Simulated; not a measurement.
# Li2AgPd: a trial structure relaxed, part 2 of 3

Where does this trial cell of Li2AgPd go when cell and atoms are let free?

DFT PBE, scalar-relativistic, plane waves, PAW. Earlier steps stand in the parts before.

## (4) Spin check on a coarse mesh

Contents of input.yaml:

```yaml
crystal:
  lattice:
    - [2.8445362703, 0.0, 0.0]
    - [-1.4222681352, 2.4634406721, 0.0]
    - [0.0, 0.0, 9.2070521805]
  atoms:
    - { symbol: Li, position: [0.6666666667, 0.3333333333, 0.2443797546] }
    - { symbol: Li, position: [0.6666666667, 0.3333333333, 0.7556202454] }
    - { symbol: Ag, position: [0.0, 0.0, 0.0] }
    - { symbol: Pd, position: [0.6666666667, 0.3333333333, 0.5], spin: 1.0 }
basis:
  ecutwfc: 420
kpoints:
  mp_grid: { grid: [6, 6, 2] }
hamiltonian:
  xc: pbe
scf:
  occupations: { method: gaussian, width: 0.1 }
  lower_state_search: "off"
output:
  forces: true
  stress: true
  eigenvalues: true
  populations: true
magnetization:
  spin_polarized: true
```

Started as:

```console
$ dft run input.yaml --threads 1 --pin off --max-ram 2560MiB --backend cpu --events-out ev --progress --plain --runs-dir out
```

Log (excerpt; [...] marks lines left out):

```text
[...]
SCF converged after 25 iterations
Magnetization: 0.0001 μB (21.5000 up, 21.5000 down)
Absolute magnetization: 0.0001 μB (∫|ρ↑−ρ↓|, with the PAW one-centre terms)
Spin contamination: 0.0000 ħ² per cell (⟨S²⟩ above its minimum at these occupations)
[...]
        0.000000      -0.029935       0.000000
        0.000000       0.000000       0.001606
  P = ⅓ Tr σ = -0.0194 GPa (-0.194 kbar)
--- Band table (eV; the first three rows and the last of 28) ---
[... band rows left out ...]
[...]
--- Löwdin populations: 4 sites ---
  site symbol       q [e]    m [muB]
     0     Li      2.8347     0.0000
     1     Li      2.8347     0.0000
     2     Ag     19.0738     0.0000
     3     Pd     17.5314     0.0000
  spilling = 0.016872 (of n_electrons = 43.000000)
```

Run time: 7.3 s. Hardware: 1 thread of Intel Xeon Platinum 8488C (Sapphire Rapids), shared host; peak memory 0.39 GiB.

By site:

| atom | Löwdin electrons |
| --- | --- |
| Li1 | 2.83 |
| Li2 | 2.83 |
| Ag3 | 19.07 |
| Pd4 | 17.53 |

The Löwdin counts miss 0.73 of the 43 electrons, which the atomic orbitals do not span, so they are no charges.

The same cell is solved with trial moments on Pd. The largest site moment that stays is 0.00 μB and the cell's total 0.00 μB. The workflow keeps spin only above 0.25 μB on a site, so the next run goes without spin.

## (5) Final relaxation

The end of the coarse run is made exact in the group found at a tolerance of 0.06 Å and reduced to its primitive cell.

Contents of input.yaml:

```yaml
crystal:
  lattice:
    - [2.8445362703, 0.0, 0.0]
    - [-1.4222681352, 2.4634406721, 0.0]
    - [0.0, 0.0, 9.2070521805]
  atoms:
    - { symbol: Li, position: [0.6666666667, 0.3333333333, 0.2443797546] }
    - { symbol: Li, position: [0.6666666667, 0.3333333333, 0.7556202454] }
    - { symbol: Ag, position: [0.0, 0.0, 0.0] }
    - { symbol: Pd, position: [0.6666666667, 0.3333333333, 0.5] }
basis:
  ecutwfc: 420
kpoints:
  mp_grid: { grid: [18, 18, 6] }
hamiltonian:
  xc: pbe
scf:
  occupations: { method: gaussian, width: 0.1 }
output:
  forces: true
  stress: true
  eigenvalues: true
  write_density: true
  write_potential: true
  elf: true
  volumetric_format: npy
relax:
  adjacent_minimum: "off"
  f_tol: 0.01
  max_steps: 80
  cell: { stress_tol: 0.05 }
```

Started as:

```console
$ dft run input.yaml --threads 1 --pin off --max-ram 2560MiB --backend cpu --events-out ev --progress --plain --runs-dir out
```

Log:

```text
Warning: RAYON_NUM_THREADS=1 ignored (pool sized by the plan → 1); use --threads N
Engine: dft, x86_64-unknown-linux-gnu
Pseudopotentials: kind: paw
Pseudopotential: Li, paw, valence charge 3, recommended cutoff 420 eV (normal), Li.paw
Pseudopotential: Ag, paw, valence charge 19, recommended cutoff 420 eV (normal), Ag.paw
Pseudopotential: Pd, paw, valence charge 18, recommended cutoff 420 eV (normal), Pd.paw
Functional definition: PBE
  parameter kappa = 0.804
  parameter beta = 0.06672455060314922
  exchange = pbe_x(kappa = kappa, mu = beta*pi^2/3)
  correlation = pbe_c(beta = beta)
Crystal: 4 atoms, lattice volume = 64.517 Å³
Basis set: ecut = 420 eV, 1255 PW (Γ), exchange–correlation on 40×40×128 points (8 copies of the dense FFT grid, shifted against one another)
Bands: 26, of which v1, the nominal top of the filled ones, is band 22 counted from 1 (21 counted from 0)
Symmetry: 12 space group operations
Space group: P-6m2 (ITA 187), of the structure as read, at distance tolerance 4.0e-5 Å
k-points: 148 of 1944 (time reversal used)
Non-local potential: Li, projectors of the file, l = 0: 3, l = 1: 2, l = 2: 1
Non-local potential: Ag, projectors of the file, l = 0: 3, l = 1: 2, l = 2: 2, l = 3: 1
Non-local potential: Pd, projectors of the file, l = 0: 2, l = 1: 2, l = 2: 2, l = 3: 1
PAW form: soft (Blöchl's): semilocal exchange-correlation on the pseudo side does not see the compensation charge
PAW one-centre angular grid: Li, 110 points (default); XC on 64 Gauss nodes
PAW one-centre angular grid: Ag, 590 points (default); XC on 64 Gauss nodes
PAW one-centre angular grid: Pd, 590 points (default); XC on 64 Gauss nodes
Initial density: superposition of atomic densities (neutral atoms: chi_scale 0, normalization atom), corrected by the library's trained network
Initial wavefunctions: pseudopotential atomic-orbital guess
Functional: x = pbe(κ = 0.804, μ = 0.2195149727645171), c = pbe(β = 0.06672455060314922)
SCF iter   1: F=—  HF=-14973.391767 eV  |F-HF|=—  |Δ(HF+E_count)|=         —  Δρ=1.08e-2  dr2=3.40e-1  ethr=1.77e-3  ⟨swp⟩=5.2  Hψ=14400  notcnv=0
preconditioner: auto → none  [metal: Δε(μ)=0.025 eV  Ē_g=7.172 eV  σ=0.100 eV  W_gap=0.14  n_scr=6 (ndim 8)  ℏωp=22.2 eV  f_vac=0.000  D(μ)=1.71/eV (n_scr^D=6)  sad-step TF]
SCF iter   2: F=—  HF=-14973.390424 eV  |F-HF|=—  |Δ(HF+E_count)|=   1.34e-3  Δρ=9.60e-3  dr2=3.18e-1  ethr=7.90e-4  ⟨swp⟩=1.0  Hψ=5032  notcnv=0
SCF iter   3: F=—  HF=-14973.371207 eV  |F-HF|=—  |Δ(HF+E_count)|=   1.92e-2  Δρ=4.14e-3  dr2=9.53e-3  ethr=7.39e-4  ⟨swp⟩=2.0  Hψ=4097  notcnv=0
SCF iter   4: F=—  HF=-14973.369459 eV  |F-HF|=—  |Δ(HF+E_count)|=   1.75e-3  Δρ=1.27e-3  dr2=2.23e-3  ethr=2.22e-5  ⟨swp⟩=1.0  Hψ=5032  notcnv=0  defer=1
SCF iter   5: F=—  HF=-14973.369213 eV  |F-HF|=—  |Δ(HF+E_count)|=   2.47e-4  Δρ=3.05e-4  dr2=7.00e-5  ethr=5.17e-6  ⟨swp⟩=1.0  Hψ=3772  notcnv=0  defer=1
SCF iter   6: F=—  HF=-14973.369210 eV  |F-HF|=—  |Δ(HF+E_count)|=   3.05e-6  Δρ=8.69e-5  dr2=4.22e-6  ethr=1.63e-7  ⟨swp⟩=2.2  Hψ=5574  notcnv=0  defer=1
SCF iter   7: F=—  HF=-14973.369210 eV  |F-HF|=—  |Δ(HF+E_count)|=   6.77e-7  Δρ=2.10e-5  dr2=1.21e-7  ethr=9.81e-9  ⟨swp⟩=2.6  Hψ=6916  notcnv=0  defer=1
SCF iter   8: F=-14973.369211 eV  HF=-14973.369211 eV  |F-HF|=1.00e-9  |Δ(HF+E_count)|=   1.08e-7  Δρ=5.75e-6  dr2=1.14e-8  ethr=2.33e-10  ⟨swp⟩=8.6  Hψ=21252  notcnv=0
SCF 1 converged in 8 iterations: F = -14973.369211 eV  dr2 = 1.14e-8
relax step   1: F+E_penalty+E_count = -14973.36921052 eV  Δ(F+E_penalty+E_count) = +0.000e0 eV  max|allowed force component| = 1.963e-2 eV/Å  Δτ_max = 0.0000 Å  P = -0.233 GPa  Ω = 64.517 Å³  (8 SCF iters, dr2 threshold 1.00e-7 eV, accepted)
Crystal: 4 atoms, lattice volume = 64.102 Å³
Basis set: ecut = 420 eV, 1279 PW (Γ), exchange–correlation on 40×40×128 points (8 copies of the dense FFT grid, shifted against one another)
Initial density: handed on by an earlier stage of this run
Initial wavefunctions: those handed on with the density
iter 1 solved again at ethr=1.33e-5 eV; its pass at ethr=3.10e-3 eV (dr2=5.71e-3 eV) is discarded
SCF iter   1: F=—  HF=-14973.372941 eV  |F-HF|=—  |Δ(HF+E_count)|=         —  Δρ=1.53e-3  dr2=5.63e-3  ethr=1.33e-5  ⟨swp⟩=2.0  Hψ=18095  notcnv=0
preconditioner: auto → none  [metal: Δε(μ)=0.007 eV  Ē_g=7.159 eV  σ=0.100 eV  W_gap=0.04  n_scr=6 (ndim 8)  ℏωp=22.2 eV  f_vac=0.000  D(μ)=2.42/eV (n_scr^D=12)]
SCF iter   2: F=—  HF=-14973.372284 eV  |F-HF|=—  |Δ(HF+E_count)|=   6.58e-4  Δρ=8.35e-4  dr2=1.84e-3  ethr=1.31e-5  ⟨swp⟩=2.0  Hψ=4730  notcnv=0
SCF iter   3: F=—  HF=-14973.372052 eV  |F-HF|=—  |Δ(HF+E_count)|=   2.31e-4  Δρ=3.33e-4  dr2=4.16e-5  ethr=4.27e-6  ⟨swp⟩=2.2  Hψ=5244  notcnv=0
SCF iter   4: F=—  HF=-14973.372037 eV  |F-HF|=—  |Δ(HF+E_count)|=   1.56e-5  Δρ=1.22e-4  dr2=8.11e-6  ethr=9.67e-8  ⟨swp⟩=2.1  Hψ=5084  notcnv=0
SCF iter   5: F=—  HF=-14973.372039 eV  |F-HF|=—  |Δ(HF+E_count)|=   2.52e-6  Δρ=2.57e-5  dr2=5.37e-7  ethr=1.89e-8  ⟨swp⟩=2.5  Hψ=5538  notcnv=0
SCF iter   6: F=-14973.372039 eV  HF=-14973.372039 eV  |F-HF|=5.41e-8  |Δ(HF+E_count)|=   5.96e-8  Δρ=4.78e-6  dr2=6.13e-8  ethr=9.30e-10  ⟨swp⟩=7.3  Hψ=20736  notcnv=0
the search or the solves at the SCF's close seem to have found levels that the self-consistency loop had missed (the run counts 1). By its estimate they hold under 1e-12 electrons; where the run keeps them, the occupations were computed again with them
SCF 2 converged in 6 iterations: F = -14973.372039 eV  dr2 = 6.13e-8
relax step   2: F+E_penalty+E_count = -14973.37203914 eV  Δ(F+E_penalty+E_count) = -2.829e-3 eV  max|allowed force component| = 1.273e-2 eV/Å  Δτ_max = 0.0173 Å  P = +0.311 GPa  Ω = 64.102 Å³  energy of the carried Pulay correction = +8.752e-5 eV  (6 SCF iters, dr2 threshold 4.00e-7 eV, accepted)
Crystal: 4 atoms, lattice volume = 64.418 Å³
iter 1 solved again at ethr=1.81e-5 eV; its pass at ethr=3.10e-3 eV (dr2=7.77e-3 eV) is discarded
SCF iter   1: F=—  HF=-14973.372842 eV  |F-HF|=—  |Δ(HF+E_count)|=         —  Δρ=1.91e-3  dr2=7.99e-3  ethr=1.81e-5  ⟨swp⟩=1.0  Hψ=14262  notcnv=0
preconditioner: auto → none  [metal: Δε(μ)=0.014 eV  Ē_g=7.167 eV  σ=0.100 eV  W_gap=0.08  n_scr=6 (ndim 8)  ℏωp=22.2 eV  f_vac=0.000  D(μ)=2.30/eV (n_scr^D=6)]
SCF iter   2: F=—  HF=-14973.372403 eV  |F-HF|=—  |Δ(HF+E_count)|=   4.39e-4  Δρ=5.62e-4  dr2=5.33e-4  ethr=1.81e-5  ⟨swp⟩=1.0  Hψ=3848  notcnv=0
SCF iter   3: F=—  HF=-14973.372365 eV  |F-HF|=—  |Δ(HF+E_count)|=   3.81e-5  Δρ=1.91e-4  dr2=1.20e-4  ethr=1.24e-6  ⟨swp⟩=1.1  Hψ=3868  notcnv=0
SCF iter   4: F=—  HF=-14973.372335 eV  |F-HF|=—  |Δ(HF+E_count)|=   3.03e-5  Δρ=8.39e-5  dr2=1.41e-5  ethr=2.78e-7  ⟨swp⟩=1.0  Hψ=3848  notcnv=0
iter 5 did not close the SCF: its close was put off for the readings that it lacked (scf_convergence_deferred on its scf_iter line)
SCF iter   5: F=-14973.372332 eV  HF=-14973.372332 eV  |F-HF|=8.37e-11  |Δ(HF+E_count)|=   2.56e-6  Δρ=1.76e-5  dr2=7.75e-8  ethr=3.28e-8  ⟨swp⟩=2.0  Hψ=4638  notcnv=0
SCF iter   6: F=-14973.372332 eV  HF=-14973.372332 eV  |F-HF|=1.12e-8  |Δ(HF+E_count)|=   2.92e-8  Δρ=5.44e-6  dr2=1.89e-8  ethr=1.80e-10  ⟨swp⟩=5.1  Hψ=22375  notcnv=0
the search or the solves at the SCF's close seem to have found levels that the self-consistency loop had missed (the run counts 1). By its estimate they hold under 1e-12 electrons; where the run keeps them, the occupations were computed again with them
SCF 3 converged in 6 iterations: F = -14973.372332 eV  dr2 = 1.89e-8
relax step   3: F+E_penalty+E_count = -14973.37233203 eV  Δ(F+E_penalty+E_count) = -2.929e-4 eV  max|allowed force component| = 8.491e-3 eV/Å  Δτ_max = 0.0017 Å  P = -0.001 GPa  Ω = 64.418 Å³  energy of the carried Pulay correction = +2.075e-5 eV  (6 SCF iters, dr2 threshold 3.34e-7 eV, accepted)
Crystal: 4 atoms, lattice volume = 64.411 Å³
iter 1 solved again at ethr=1.82e-6 eV; its pass at ethr=3.10e-3 eV (dr2=7.81e-4 eV) is discarded
SCF iter   1: F=—  HF=-14973.372416 eV  |F-HF|=—  |Δ(HF+E_count)|=         —  Δρ=4.45e-4  dr2=7.78e-4  ethr=1.82e-6  ⟨swp⟩=1.0  Hψ=14248  notcnv=0
preconditioner: auto → none  [metal: Δε(μ)=0.002 eV  Ē_g=7.149 eV  σ=0.100 eV  W_gap=0.01  n_scr=6 (ndim 8)  ℏωp=22.2 eV  f_vac=0.000  D(μ)=2.25/eV (n_scr^D=6)]
SCF iter   2: F=—  HF=-14973.372383 eV  |F-HF|=—  |Δ(HF+E_count)|=   3.22e-5  Δρ=1.87e-4  dr2=2.64e-5  ethr=1.81e-6  ⟨swp⟩=1.0  Hψ=3848  notcnv=0
SCF iter   3: F=—  HF=-14973.372350 eV  |F-HF|=—  |Δ(HF+E_count)|=   3.34e-5  Δρ=6.52e-5  dr2=2.17e-5  ethr=6.15e-8  ⟨swp⟩=2.6  Hψ=5953  notcnv=0
SCF iter   4: F=—  HF=-14973.372347 eV  |F-HF|=—  |Δ(HF+E_count)|=   2.80e-6  Δρ=3.07e-5  dr2=7.25e-7  ethr=5.05e-8  ⟨swp⟩=1.0  Hψ=3848  notcnv=0
SCF iter   5: F=—  HF=-14973.372353 eV  |F-HF|=—  |Δ(HF+E_count)|=   6.26e-6  Δρ=3.29e-6  dr2=5.95e-9  ethr=1.69e-9  ⟨swp⟩=1.9  Hψ=4418  notcnv=0
SCF iter   6: F=-14973.372353 eV  HF=-14973.372353 eV  |F-HF|=4.18e-11  |Δ(HF+E_count)|=   1.40e-9  Δρ=5.27e-7  dr2=1.02e-10  ethr=1.38e-11  ⟨swp⟩=4.5  Hψ=20109  notcnv=0
SCF 4 converged in 6 iterations: F = -14973.372353 eV  dr2 = 1.02e-10
relax step   4: F+E_penalty+E_count = -14973.37235343 eV  Δ(F+E_penalty+E_count) = -2.140e-5 eV  max|allowed force component| = 4.587e-4 eV/Å  Δτ_max = 0.0019 Å  P = +0.004 GPa  Ω = 64.411 Å³  energy of the carried Pulay correction = +2.239e-5 eV  (6 SCF iters, dr2 threshold 6.64e-9 eV, accepted)
Initial wavefunctions: pseudopotential atomic-orbital guess (no wavefunctions were taken with the density)
iter 1 solved again at ethr=1.33e-8 eV; its pass at ethr=3.10e-3 eV (dr2=5.73e-6 eV) is discarded
SCF iter   1: F=—  HF=-14973.372316 eV  |F-HF|=—  |Δ(HF+E_count)|=         —  Δρ=6.29e-5  dr2=1.11e-7  ethr=1.33e-8  ⟨swp⟩=3.6  Hψ=24351  notcnv=0
preconditioner: auto → none  [metal: Δε(μ)=0.005 eV  Ē_g=7.158 eV  σ=0.100 eV  W_gap=0.03  n_scr=6 (ndim 8)  ℏωp=22.2 eV  f_vac=0.000  D(μ)=2.28/eV (n_scr^D=6)]
SCF iter   2: F=—  HF=-14973.372314 eV  |F-HF|=—  |Δ(HF+E_count)|=   2.00e-6  Δρ=3.12e-5  dr2=3.60e-8  ethr=2.59e-10  ⟨swp⟩=2.0  Hψ=6158  notcnv=0
SCF iter   3: F=—  HF=-14973.372318 eV  |F-HF|=—  |Δ(HF+E_count)|=   4.57e-6  Δρ=1.23e-5  dr2=1.27e-8  ethr=8.36e-11  ⟨swp⟩=2.0  Hψ=4769  notcnv=0
SCF iter   4: F=—  HF=-14973.372319 eV  |F-HF|=—  |Δ(HF+E_count)|=   7.75e-7  Δρ=3.57e-6  dr2=3.28e-9  ethr=2.94e-11  ⟨swp⟩=2.1  Hψ=5351  notcnv=0
SCF iter   5: F=—  HF=-14973.372319 eV  |F-HF|=—  |Δ(HF+E_count)|=   5.99e-8  Δρ=1.03e-6  dr2=2.37e-10  ethr=7.62e-12  ⟨swp⟩=1.0  Hψ=3848  notcnv=0
SCF iter   6: F=-14973.372319 eV  HF=-14973.372319 eV  |F-HF|=1.82e-12  |Δ(HF+E_count)|=   4.61e-9  Δρ=1.61e-7  dr2=2.77e-11  ethr=1.00e-12  ⟨swp⟩=4.3  Hψ=16476  notcnv=0
SCF 5 converged in 6 iterations: F = -14973.372319 eV  dr2 = 2.77e-11
relax step   5: F+E_penalty+E_count = -14973.37231906 eV  Δ(F+E_penalty+E_count) = +3.436e-5 eV  max|allowed force component| = 4.435e-4 eV/Å  Δτ_max = 0.0000 Å  P = +0.005 GPa  Ω = 64.411 Å³  stress off target by 1.42e-2 GPa  SCF on the basis re-selected at this cell (its energy is not comparable with the rows above)  (6 SCF iters)
basis re-selected at this cell: Δ(F+E_penalty+E_count) = +3.436e-5 eV, ΔP = +0.001 GPa vs the last step (what re-selecting the basis moved, of the pressure what is left beyond the Pulay correction that the steps carried, after the strain that the cell walked since its last selection, with what the two solves' SCF thresholds leave and, on support functions, any second-order correction that the steps lacked; it is no measure of the basis error at this ecutwfc). This SCF's stress stands 1.42e-2 GPa from its target on what of the cell is left free (relax.cell.stress_tol is 5.00e-2 GPa) and its largest allowed force component is 4.44e-4 eV/Å (relax.f_tol is 1.00e-2 eV/Å): within both
SCF converged after 6 iterations
Free energy (F): -14973.372319 eV
Harris-Foulkes:  -14973.372319 eV  (|F-HF|=1.82e-12)
Internal energy: -14973.360933 eV  (E = F + TS)
E sigma→0 (E₀):  -14973.366626 eV
Entropy (-TS):   -0.011386 eV (-2.846 meV/atom)
Fermi energy:    9.957116 eV
--- Per-component energies (eV) ---
  E_band       = -815.995600
  E_kinetic    = 1085.756158
  E_local      = -6474.055868  (includes V_loc(G=0)·N_el)
  E_nonlocal   = 229.826414
  E_hartree    = 2791.335021
  E_xc         = -374.875203
  E_vxc        = -473.914528  (∫ρ·V_xc dr)
  E_paw        = -7694.080426  (= ΣΔE_a)
  E_vpaw       = -766.278013  (= ΣTr[D̂ρ^β])
  E_aug_tail   = 0.000526  (compensation charges beyond the density's cutoff)
  E_ewald      = -4537.267556
  E_smearing   = -0.011386  (= −TS)
  E_closure    = 0.000000  (closes the sum)
  Σ components = -14973.372319   (vs F -14973.372319, Δ=0.00e0)
--- Forces (eV/Å), atoms counted from 1 ---
  atom   1  Li    -0.00000000    -0.00000000    -0.00044351
  atom   2  Li    -0.00000000    -0.00000000     0.00044351
  atom   3  Ag     0.00000000     0.00000000     0.00000000
  atom   4  Pd     0.00000000     0.00000000     0.00000000
  max |Σ_I F_I| component: 3.66e-17 eV/Å
--- Stress (GPa, compression-positive) ---
        0.000017       0.000000       0.000000
        0.000000       0.000017       0.000000
        0.000000       0.000000       0.014208
  P = ⅓ Tr σ = 0.0047 GPa (0.047 kbar)
--- Band table (eV; the first three rows and the last of 148) ---
  k-point 0: bands = ["-82.2317", "-73.8404", "-45.7580", "-45.5853", "-45.5853", "-39.5574", "-39.4631", "-39.4631", "-36.3432", "-36.3391", "3.2721", "4.5963", "5.2187", "5.2225", "5.2225", "6.2414", "6.2414", "6.7661", "7.3166", "7.7866", "7.7866", "9.0624", "9.0624", "10.0481", "14.3796", "20.2273"]
  k-point 1: bands = ["-82.2317", "-73.8404", "-45.7580", "-45.5853", "-45.5853", "-39.5574", "-39.4631", "-39.4631", "-36.3431", "-36.3392", "3.2733", "4.6250", "5.1599", "5.2225", "5.2225", "6.2414", "6.2414", "6.6925", "7.5274", "7.7866", "7.7866", "9.0624", "9.0624", "9.8319", "14.6983", "19.2288"]
  k-point 2: bands = ["-82.2317", "-73.8404", "-45.7580", "-45.5853", "-45.5853", "-39.5574", "-39.4631", "-39.4631", "-36.3430", "-36.3393", "3.2758", "4.7078", "5.0200", "5.2225", "5.2225", "6.2414", "6.2414", "6.6117", "7.7866", "7.7866", "7.9669", "9.0624", "9.0624", "9.3400", "15.5108", "17.8865"]
  k-point 147: bands = ["-82.2144", "-73.8126", "-45.7367", "-45.6960", "-45.6957", "-39.6249", "-39.6249", "-39.5243", "-36.3105", "-36.3070", "4.9898", "4.9923", "5.2032", "5.2591", "5.6619", "7.4005", "7.4121", "7.6328", "7.6376", "8.1129", "12.6809", "12.8371", "12.8623", "13.4286", "14.1673", "16.0954"]
--- Relaxed structure (4 steps of the walk, 4 accepted, 1 SCFs on fresh bases) ---
  F+E_penalty+E_count = -14973.37231906 eV   max|allowed force component| = 4.435e-4 eV/Å   (the final SCF, on the basis selected at the relaxed cell)
  cell:  # Å, volume = 64.4105 Å³
    - [2.829702710369595, 2.8716949086978033e-11, 0.0]
    - [-1.414851355209667, 2.4505944323233906, 0.0]
    - [0.0, 0.0, 9.288480484458004]
  atoms:
    - { symbol: Li, position: [0.6666666666666666, 0.33333333333333326, 0.24586950693685414] }
    - { symbol: Li, position: [0.6666666666666666, 0.33333333333333326, 0.7541304930631458] }
    - { symbol: Ag, position: [-4.1633363423443364e-17, 1.5367352215771715e-33, 0.0] }
    - { symbol: Pd, position: [0.6666666666666666, 0.33333333333333326, 0.5] }
```

It took 68 s on 1 thread of Intel Xeon Platinum 8488C (Sapphire Rapids), shared host; peak memory 0.55 GiB.

Step by step:

```
step  energy from step 1 (eV/cell)  largest force component (eV/Å)  pressure (GPa)  volume (Å³)
   1                        0.0000                          0.0196           -0.23        64.52
   2                       -0.0028                          0.0127            0.31        64.10
   3                       -0.0031                          0.0085            0.00        64.42
   4                       -0.0031                          0.0005            0.00        64.41
   5                       -0.0031                          0.0004            0.00        64.41
```

Step 1 is the start. Step 5 repeats the geometry before it on a plane-wave basis chosen anew for that cell, so its energy need not be comparable with the rows above.

|  | before | after | change |
| --- | --- | --- | --- |
| a (Å) | 2.845 | 2.830 | -0.5 % |
| b (Å) | 2.845 | 2.830 | -0.5 % |
| c (Å) | 9.207 | 9.288 | +0.9 % |
| volume (Å³/atom) | 16.13 | 16.10 | -0.2 % |
| shortest distance (Å) | 2.354 | 2.360 | +0.3 % |
| space group (0.01 Å) | P-6m2 | P-6m2 | same |

The run keeps the 12 symmetry operations of the start, so it could not have lowered the symmetry.

Density in a lattice plane of the grid's cell (edges 2.83 and 9.29 Å, at 0.333 of the third edge), which holds Li and Pd.

Ten even steps from '0' (0.05 e/Å³) to '9' (13.37 e/Å³):
```
00000000
00000000
00000000
00000110
00001540
00000000
00000000
00000000
00003652
00016994
00003652
00000000
00000000
00000000
00001540
00000110
00000000
00000000
00000000
01100000
```
Columns run along the first of these edges and rows up along the second, over one cell in 8 and 20 even steps from the bottom left corner. Atoms in the plane (fractional): Li at (0.67, 0.25), Li at (0.67, 0.75), Pd at (0.67, 0.50).

ELF in the same plane.

Values, 12 rows by 6 columns:
```
0.21 0.22 0.21 0.25 0.26 0.25
0.26 0.34 0.26 0.05 0.01 0.05
0.03 0.22 0.04 0.61 1.00 0.60
0.24 0.29 0.24 0.12 0.08 0.12
0.22 0.21 0.22 0.40 0.49 0.40
0.31 0.21 0.31 0.51 0.24 0.51
0.22 0.21 0.22 0.40 0.49 0.40
0.24 0.29 0.24 0.12 0.08 0.12
0.03 0.22 0.04 0.61 1.00 0.60
0.26 0.34 0.26 0.05 0.01 0.05
0.21 0.22 0.21 0.25 0.26 0.25
0.29 0.39 0.29 0.20 0.21 0.20
```
Columns run along the first of these edges and rows up along the second, over one cell in 6 and 12 even steps from the bottom left corner. Atoms in the plane (fractional): Li at (0.67, 0.25), Li at (0.67, 0.75), Pd at (0.67, 0.50).

Both are smooth fields of the valence electrons: close to the nuclei they are not physical.

[end of part 2 of 3]
